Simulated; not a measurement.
# Ir: a trial structure relaxed, part 2 of 2

Where does Ir go from the start given, Hg type (P2_1/c, No. 14)?

DFT PBE, scalar-relativistic, plane waves, PAW.

## (4) Full relaxation

The input, input.yaml:

```yaml
crystal:
  lattice:
    - [-1.6782589529, 1.6782589529, 1.3286591012]
    - [1.6782589529, -1.6782589529, 1.3286591012]
    - [1.6782589529, 1.6782589529, -1.3286591012]
  atoms:
    - { symbol: Ir, position: [0.0, 0.0, 0.0] }
basis:
  ecutwfc: 420
kpoints:
  mp_grid: { grid: [26, 26, 26] }
hamiltonian:
  xc: pbe
scf:
  occupations: { method: gaussian, width: 0.1 }
output:
  forces: true
  stress: true
  eigenvalues: true
relax:
  adjacent_minimum: "off"
  f_tol: 0.01
  max_steps: 80
  cell: { stress_tol: 0.05 }
```

Log:

```text
Warning: RAYON_NUM_THREADS=1 ignored (pool sized by the plan → 1); use --threads N
Engine: dft, x86_64-unknown-linux-gnu
Pseudopotentials: kind: paw
Pseudopotential: Ir, paw, valence charge 17, recommended cutoff 420 eV (normal), Ir.paw
Functional definition: PBE
  parameter kappa = 0.804
  parameter beta = 0.06672455060314922
  exchange = pbe_x(kappa = kappa, mu = beta*pi^2/3)
  correlation = pbe_c(beta = beta)
Crystal: 1 atoms, lattice volume = 14.969 Å³
Basis set: ecut = 420 eV, 305 PW (Γ), exchange–correlation on 40×40×40 points (8 copies of the dense FFT grid, shifted against one another)
Bands: 13, of which v1, the nominal top of the filled ones, is band 9 counted from 1 (8 counted from 0)
Symmetry: 16 space group operations
Space group: I4/mmm (ITA 139), of the structure as read, at distance tolerance 2.5e-5 Å
k-points: 1330 of 17576
Non-local potential: Ir, projectors of the file, l = 0: 3, l = 1: 2, l = 2: 2, l = 3: 1
PAW form: soft (Blöchl's): semilocal exchange-correlation on the pseudo side does not see the compensation charge
PAW one-centre angular grid: Ir, 590 points (default); XC on 64 Gauss nodes
Initial density: superposition of atomic densities (neutral atoms: chi_scale 0, normalization atom), corrected by the library's trained network
Initial wavefunctions: pseudopotential atomic-orbital guess
Functional: x = pbe(κ = 0.804, μ = 0.2195149727645171), c = pbe(β = 0.06672455060314922)
SCF iter   1: F=—  HF=-11934.989297 eV  |F-HF|=—  |Δ(HF+E_count)|=         —  Δρ=9.12e-3  dr2=4.54e-3  ethr=1.77e-3  ⟨swp⟩=5.0  Hψ=87745  notcnv=0
preconditioner: auto → none  [metal: Δε(μ)=0.002 eV  Ē_g=13.600 eV  σ=0.100 eV  W_gap=0.01  n_scr=4 (ndim 8)  ℏωp=28.8 eV  f_vac=0.000  D(μ)=1.19/eV (n_scr^D=16)  sad-step TF]
SCF iter   2: F=—  HF=-11934.988627 eV  |F-HF|=—  |Δ(HF+E_count)|=   6.70e-4  Δρ=4.29e-3  dr2=9.27e-4  ethr=2.67e-5  ⟨swp⟩=1.0  Hψ=28059  notcnv=0
SCF iter   3: F=—  HF=-11934.988666 eV  |F-HF|=—  |Δ(HF+E_count)|=   3.88e-5  Δρ=4.54e-4  dr2=1.24e-5  ethr=5.45e-6  ⟨swp⟩=2.3  Hψ=26277  notcnv=0
SCF iter   4: F=—  HF=-11934.988671 eV  |F-HF|=—  |Δ(HF+E_count)|=   5.48e-6  Δρ=1.59e-4  dr2=3.47e-6  ethr=7.28e-8  ⟨swp⟩=2.1  Hψ=23508  notcnv=0
iter 5 did not close the SCF: its close was put off for the readings that it lacked (scf_convergence_deferred on its scf_iter line)
SCF iter   5: F=-11934.988670 eV  HF=-11934.988670 eV  |F-HF|=9.09e-11  |Δ(HF+E_count)|=   1.21e-6  Δρ=2.10e-5  dr2=1.28e-8  ethr=2.04e-8  ⟨swp⟩=2.3  Hψ=23754  notcnv=0
SCF iter   6: F=-11934.988670 eV  HF=-11934.988670 eV  |F-HF|=4.35e-10  |Δ(HF+E_count)|=   2.10e-9  Δρ=3.72e-6  dr2=4.11e-10  ethr=7.51e-11  ⟨swp⟩=2.9  Hψ=58852  notcnv=0
SCF 1 converged in 6 iterations: F = -11934.988670 eV  dr2 = 4.11e-10
relax step   1: F+E_penalty+E_count = -11934.98867000 eV  Δ(F+E_penalty+E_count) = +0.000e0 eV  max|allowed force component| = 0.000e0 eV/Å  Δτ_max = 0.0000 Å  P = +0.178 GPa  Ω = 14.969 Å³  (6 SCF iters, dr2 threshold 1.00e-7 eV, accepted)
Crystal: 1 atoms, lattice volume = 14.956 Å³
Initial density: handed on by an earlier stage of this run
Initial wavefunctions: those handed on with the density
iter 1 solved again at ethr=1.94e-7 eV; its pass at ethr=3.10e-3 eV (dr2=3.30e-5 eV) is discarded
SCF iter   1: F=—  HF=-11934.988587 eV  |F-HF|=—  |Δ(HF+E_count)|=         —  Δρ=7.09e-4  dr2=3.44e-5  ethr=1.94e-7  ⟨swp⟩=2.2  Hψ=126142  notcnv=0
preconditioner: auto → none  [metal: Δε(μ)=0.001 eV  Ē_g=13.588 eV  σ=0.100 eV  W_gap=0.01  n_scr=4 (ndim 8)  ℏωp=28.8 eV  f_vac=0.000  D(μ)=1.28/eV (n_scr^D=16)]
SCF iter   2: F=—  HF=-11934.988580 eV  |F-HF|=—  |Δ(HF+E_count)|=   6.75e-6  Δρ=3.36e-4  dr2=4.02e-6  ethr=1.94e-7  ⟨swp⟩=1.8  Hψ=22274  notcnv=0
SCF iter   3: F=—  HF=-11934.988580 eV  |F-HF|=—  |Δ(HF+E_count)|=   2.63e-7  Δρ=8.97e-5  dr2=3.36e-7  ethr=2.36e-8  ⟨swp⟩=1.3  Hψ=19631  notcnv=0
SCF iter   4: F=-11934.988580 eV  HF=-11934.988580 eV  |F-HF|=3.97e-9  |Δ(HF+E_count)|=   3.34e-8  Δρ=1.60e-5  dr2=1.42e-8  ethr=5.88e-10  ⟨swp⟩=4.7  Hψ=66675  notcnv=0
SCF 2 converged in 4 iterations: F = -11934.988580 eV  dr2 = 1.42e-8
relax step   2: F+E_penalty+E_count = -11934.98858044 eV  Δ(F+E_penalty+E_count) = +8.956e-5 eV  max|allowed force component| = 0.000e0 eV/Å  Δτ_max = 0.0000 Å  P = -0.010 GPa  Ω = 14.956 Å³  energy of the carried Pulay correction = -1.325e-5 eV  (4 SCF iters, dr2 threshold 1.00e-7 eV, rejected (line search))
Crystal: 1 atoms, lattice volume = 14.968 Å³
iter 1 solved again at ethr=7.24e-8 eV; its pass at ethr=3.10e-3 eV (dr2=1.23e-5 eV) is discarded
SCF iter   1: F=—  HF=-11934.989017 eV  |F-HF|=—  |Δ(HF+E_count)|=         —  Δρ=3.61e-4  dr2=9.41e-6  ethr=7.24e-8  ⟨swp⟩=3.0  Hψ=119028  notcnv=0
preconditioner: auto → none  [metal: Δε(μ)=0.002 eV  Ē_g=13.587 eV  σ=0.100 eV  W_gap=0.01  n_scr=4 (ndim 8)  ℏωp=28.8 eV  f_vac=0.000  D(μ)=1.24/eV (n_scr^D=16)]
SCF iter   2: F=—  HF=-11934.989015 eV  |F-HF|=—  |Δ(HF+E_count)|=   2.05e-6  Δρ=1.68e-4  dr2=1.02e-6  ethr=5.53e-8  ⟨swp⟩=2.0  Hψ=23051  notcnv=0
SCF iter   3: F=—  HF=-11934.989017 eV  |F-HF|=—  |Δ(HF+E_count)|=   1.99e-6  Δρ=4.80e-5  dr2=9.13e-8  ethr=5.99e-9  ⟨swp⟩=1.4  Hψ=20202  notcnv=0
SCF iter   4: F=—  HF=-11934.989017 eV  |F-HF|=—  |Δ(HF+E_count)|=   7.75e-9  Δρ=8.31e-6  dr2=3.72e-9  ethr=5.37e-10  ⟨swp⟩=2.3  Hψ=24942  notcnv=0
SCF iter   5: F=—  HF=-11934.989017 eV  |F-HF|=—  |Δ(HF+E_count)|=  1.44e-10  Δρ=2.19e-6  dr2=1.53e-10  ethr=2.19e-11  ⟨swp⟩=2.2  Hψ=24187  notcnv=0
SCF iter   6: F=-11934.989017 eV  HF=-11934.989017 eV  |F-HF|=1.82e-12  |Δ(HF+E_count)|=  6.37e-11  Δρ=7.00e-8  dr2=1.61e-13  ethr=1.00e-12  ⟨swp⟩=5.0  Hψ=63041  notcnv=0
SCF 3 converged in 6 iterations: F = -11934.989017 eV  dr2 = 1.61e-13
relax step   3: F+E_penalty+E_count = -11934.98901657 eV  Δ(F+E_penalty+E_count) = -3.466e-4 eV  max|allowed force component| = 0.000e0 eV/Å  Δτ_max = 0.0000 Å  P = -0.037 GPa  Ω = 14.968 Å³  energy of the carried Pulay correction = -9.035e-6 eV  (6 SCF iters, accepted)
Crystal: 1 atoms, lattice volume = 14.967 Å³
iter 1 solved again at ethr=3.78e-11 eV; its pass at ethr=3.10e-3 eV (dr2=6.43e-9 eV) is discarded
SCF iter   1: F=—  HF=-11934.989018 eV  |F-HF|=—  |Δ(HF+E_count)|=         —  Δρ=7.84e-6  dr2=3.40e-9  ethr=3.78e-11  ⟨swp⟩=3.0  Hψ=116385  notcnv=0
preconditioner: auto → none  [metal: Δε(μ)=0.000 eV  Ē_g=13.587 eV  σ=0.100 eV  W_gap=0.00  n_scr=4 (ndim 8)  ℏωp=28.8 eV  f_vac=0.000  D(μ)=1.24/eV (n_scr^D=16)]
SCF iter   2: F=-11934.989018 eV  HF=-11934.989018 eV  |F-HF|=1.16e-10  |Δ(HF+E_count)|=   2.37e-8  Δρ=3.93e-6  dr2=6.18e-10  ethr=2.00e-11  ⟨swp⟩=3.0  Hψ=45332  notcnv=0
SCF 4 converged in 2 iterations: F = -11934.989018 eV  dr2 = 6.18e-10
relax step   4: F+E_penalty+E_count = -11934.98901772 eV  Δ(F+E_penalty+E_count) = -1.156e-6 eV  max|allowed force component| = 0.000e0 eV/Å  Δτ_max = 0.0000 Å  P = -0.005 GPa  Ω = 14.967 Å³  energy of the carried Pulay correction = -8.207e-6 eV  (2 SCF iters, dr2 threshold 1.29e-8 eV, accepted)
Initial wavefunctions: pseudopotential atomic-orbital guess (no wavefunctions were taken with the density)
iter 1 solved again at ethr=2.10e-8 eV; its pass at ethr=3.10e-3 eV (dr2=3.57e-6 eV) is discarded
SCF iter   1: F=—  HF=-11934.989023 eV  |F-HF|=—  |Δ(HF+E_count)|=         —  Δρ=1.24e-5  dr2=3.64e-9  ethr=2.10e-8  ⟨swp⟩=3.0  Hψ=133780  notcnv=0
preconditioner: auto → none  [metal: Δε(μ)=0.001 eV  Ē_g=13.587 eV  σ=0.100 eV  W_gap=0.00  n_scr=4 (ndim 8)  ℏωp=28.8 eV  f_vac=0.000  D(μ)=1.24/eV (n_scr^D=16)]
SCF iter   2: F=—  HF=-11934.989025 eV  |F-HF|=—  |Δ(HF+E_count)|=   1.38e-6  Δρ=5.63e-6  dr2=6.44e-10  ethr=2.14e-11  ⟨swp⟩=2.2  Hψ=27346  notcnv=0
SCF iter   3: F=—  HF=-11934.989025 eV  |F-HF|=—  |Δ(HF+E_count)|=  5.51e-10  Δρ=1.07e-6  dr2=2.64e-11  ethr=3.79e-12  ⟨swp⟩=1.5  Hψ=18433  notcnv=0
SCF iter   4: F=-11934.989025 eV  HF=-11934.989025 eV  |F-HF|=0.00e0  |Δ(HF+E_count)|=  2.73e-11  Δρ=7.02e-8  dr2=2.93e-13  ethr=1.00e-12  ⟨swp⟩=5.0  Hψ=61147  notcnv=0
SCF 5 converged in 4 iterations: F = -11934.989025 eV  dr2 = 2.93e-13
relax step   5: F+E_penalty+E_count = -11934.98902452 eV  Δ(F+E_penalty+E_count) = -6.792e-6 eV  max|allowed force component| = 0.000e0 eV/Å  Δτ_max = 0.0000 Å  P = -0.006 GPa  Ω = 14.967 Å³  stress off target by 9.53e-3 GPa  SCF on the basis re-selected at this cell (its energy is not comparable with the rows above)  (4 SCF iters)
basis re-selected at this cell: Δ(F+E_penalty+E_count) = -6.792e-6 eV, ΔP = -0.001 GPa vs the last step (what re-selecting the basis moved, of the pressure what is left beyond the Pulay correction that the steps carried, after the strain that the cell walked since its last selection, with what the two solves' SCF thresholds leave and, on support functions, any second-order correction that the steps lacked; it is no measure of the basis error at this ecutwfc). This SCF's stress stands 9.53e-3 GPa from its target on what of the cell is left free (relax.cell.stress_tol is 5.00e-2 GPa) and its largest allowed force component is 0.00e0 eV/Å (relax.f_tol is 1.00e-2 eV/Å): within both
SCF converged after 4 iterations
Free energy (F): -11934.989025 eV
Harris-Foulkes:  -11934.989025 eV  (|F-HF|=0.00e0)
Internal energy: -11934.982814 eV  (E = F + TS)
E sigma→0 (E₀):  -11934.985919 eV
Entropy (-TS):   -0.006211 eV (-6.211 meV/atom)
Fermi energy:    23.679220 eV
--- Per-component energies (eV) ---
  E_band       = -107.775290
  E_kinetic    = 622.320768
  E_local      = -1141.007939  (includes V_loc(G=0)·N_el)
  E_nonlocal   = 72.991139
  E_hartree    = 434.698819
  E_xc         = -267.523287
  E_vxc        = -299.488772  (∫ρ·V_xc dr)
  E_paw        = -9223.479914  (= ΣΔE_a)
  E_vpaw       = -231.988172  (= ΣTr[D̂ρ^β])
  E_aug_tail   = 0.000057  (compensation charges beyond the density's cutoff)
  E_ewald      = -2432.982458
  E_smearing   = -0.006211  (= −TS)
  E_closure    = 0.000000  (closes the sum)
  Σ components = -11934.989025   (vs F -11934.989025, Δ=0.00e0)
--- Forces (eV/Å), atoms counted from 1 ---
  atom   1  Ir     0.00000000    -0.00000000     0.00000000
  max |Σ_I F_I| component: 2.47e-32 eV/Å
--- Stress (GPa, compression-positive) ---
       -0.004667      -0.000000      -0.000000
       -0.000000      -0.004667      -0.000000
       -0.000000       0.000000      -0.009535
  P = ⅓ Tr σ = -0.0063 GPa (-0.063 kbar)
--- Band table (eV; the first three rows and the last of 1330) ---
  k-point 0: bands = ["-68.5959", "-25.2142", "-25.0756", "-25.0756", "13.5201", "19.0528", "20.8805", "21.6453", "21.6453", "24.4185", "38.7207", "38.7207", "44.2320"]
  k-point 1: bands = ["-68.5952", "-25.2161", "-25.0851", "-25.0749", "13.5756", "19.0694", "20.8549", "21.6301", "21.6897", "24.3920", "38.7488", "38.7781", "44.3082"]
  k-point 2: bands = ["-68.5933", "-25.2217", "-25.1130", "-25.0731", "13.7391", "19.1186", "20.7842", "21.5857", "21.8216", "24.3153", "38.7948", "38.9386", "44.5350"]
  k-point 1329: bands = ["-68.5103", "-25.5940", "-25.5940", "-25.4823", "16.7878", "17.0936", "25.1268", "25.1268", "25.8011", "29.3554", "29.3554", "36.7558", "36.9252"]
--- Relaxed structure (4 steps of the walk, 3 accepted, 1 SCFs on fresh bases) ---
  F+E_penalty+E_count = -11934.98902452 eV   max|allowed force component| = 0.000e0 eV/Å   (the final SCF, on the basis selected at the relaxed cell)
  cell:  # Å, volume = 14.9669 Å³
    - [-1.6754442705173842, 1.6754442705173842, 1.3329484081671172]
    - [1.6754442705173842, -1.6754442705173842, 1.3329484081671172]
    - [1.6754442705173842, 1.6754442705173842, -1.3329484081671172]
  atoms:
    - { symbol: Ir, position: [0.0, 0.0, 0.0] }
```

Run time: 64 s. Hardware: 1 thread of an x86-64 CPU, shared host; peak memory 0.62 GiB.

The steps of the relaxation:

```csv
step,energy from step 1 (eV/cell),largest force component (eV/Å),pressure (GPa),volume (Å³)
1,0.0000,0.0000,0.18,14.97
2,0.0001,0.0000,-0.01,14.96
3,-0.0003,0.0000,-0.04,14.97
4,-0.0003,0.0000,-0.01,14.97
5,-0.0004,0.0000,-0.01,14.97
```

Step 1 is the start. Step 5 repeats the geometry before it on a plane-wave basis chosen anew for that cell, so its energy need not be comparable with the rows above.

Lengths and angles in the start's conventional setting:

|  | before | after | change |
| --- | --- | --- | --- |
| a (Å) | 3.357 | 3.351 | -0.2 % |
| b (Å) | 3.357 | 3.351 | -0.2 % |
| c (Å) | 2.657 | 2.666 | +0.3 % |
| volume (Å³/atom) | 14.97 | 14.97 | 0.0 % |
| shortest distance (Å) | 2.657 | 2.666 | +0.3 % |
| space group (0.01 Å) | I4/mmm | I4/mmm | same |

Forces and stress were held to the start's 16 operations: a distortion of lower symmetry was not tested.

## (5) Results

This closing draws on all 2 parts. Changes of volume or cell count from the first structure of part 1.

```
           quantity                                                                      value
cell (conventional)  a = 3.351 Å, b = 3.351 Å, c = 2.666 Å, α = 90.00°, β = 90.00°, γ = 90.00°
        space group                                                           I4/mmm (No. 139)
             volume                                                              14.97 Å³/atom
    gap on the mesh                                                               none (metal)
```

The structure ended in another space group than at the start: P2_1/c to I4/mmm. The runs treat Ir without spin-orbit coupling.
